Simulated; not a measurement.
This script drives the program through its Python package.

The script, `bde_ch4bfosi.py`:
```python
import dft as az


def total_energy(molecule, charge=0, unpaired=0):
    calc = (
        molecule.calculation()
        .basis(gaussian="6-31G*")
        .functional("B3LYP")
    )
    if charge:
        calc = calc.charge(charge)
    if unpaired:
        calc = calc.spin("collinear", total=unpaired)
    return calc.run(threads=1).report["free_energy_ev"]

GEOMETRY = """
F    -1.14950    2.17600    0.11820
Si   -0.07640    1.10600   -0.47830
B     0.56640   -0.03930    0.87960
C    -0.23820   -1.08590    0.07210
O    -0.82800   -0.33270   -0.99830
H     0.91600    1.63440   -1.44010
H     1.69060   -0.12390    1.40120
H     0.34210   -1.91620   -0.32520
H    -1.13440   -1.46480    0.75370
"""

def without(molecule, index):
    rest = az.Crystal.molecule()
    for i, site in enumerate(molecule.cartesian_sites):
        if i != index:
            rest = rest.atom(site.symbol, site.position_ang)
    return rest

molecule = az.Crystal.molecule()
for line in GEOMETRY.strip().splitlines():
    symbol, *xyz = line.split()
    molecule = molecule.atom(symbol, [float(v) for v in xyz])

whole = total_energy(molecule, 0)
hydrogen = total_energy(az.Crystal.molecule().atom("H", (0, 0, 0)), 0, 1)
print(f"E(molecule) = {whole:.5f} eV, E(H) = {hydrogen:.5f} eV")
for index in [5, 6, 8]:
    radical = total_energy(without(molecule, index), 0, 1)
    print(f"H{index}: homolysis {(radical + hydrogen - whole):.3f} eV")
```

It is started by `python bde_ch4bfosi.py`. How long does it take on 1 thread of Arm Neoverse V2, on a shared host, and how much memory does it need?

It took about 21 s, with a peak of 0.27 GiB, for 5 runs of the engine.

```console
$ python bde_ch4bfosi.py
E(molecule) = -14419.95199 eV, E(H) = -13.61312 eV
H5: homolysis 3.678 eV
H6: homolysis 4.466 eV
H8: homolysis 3.778 eV
```

Caveats:
- Total energies depend on the basis set; only differences at equal settings carry meaning.
- The geometry is a force-field or estimated start, not a minimum of this method, and the basis set is short of its limit. All parts are taken at fixed geometry, without zero-point energy.
- b3lyp holds the VWN-RPA fit, as in Gaussian; the form of ORCA and Turbomole is b3lyp5.
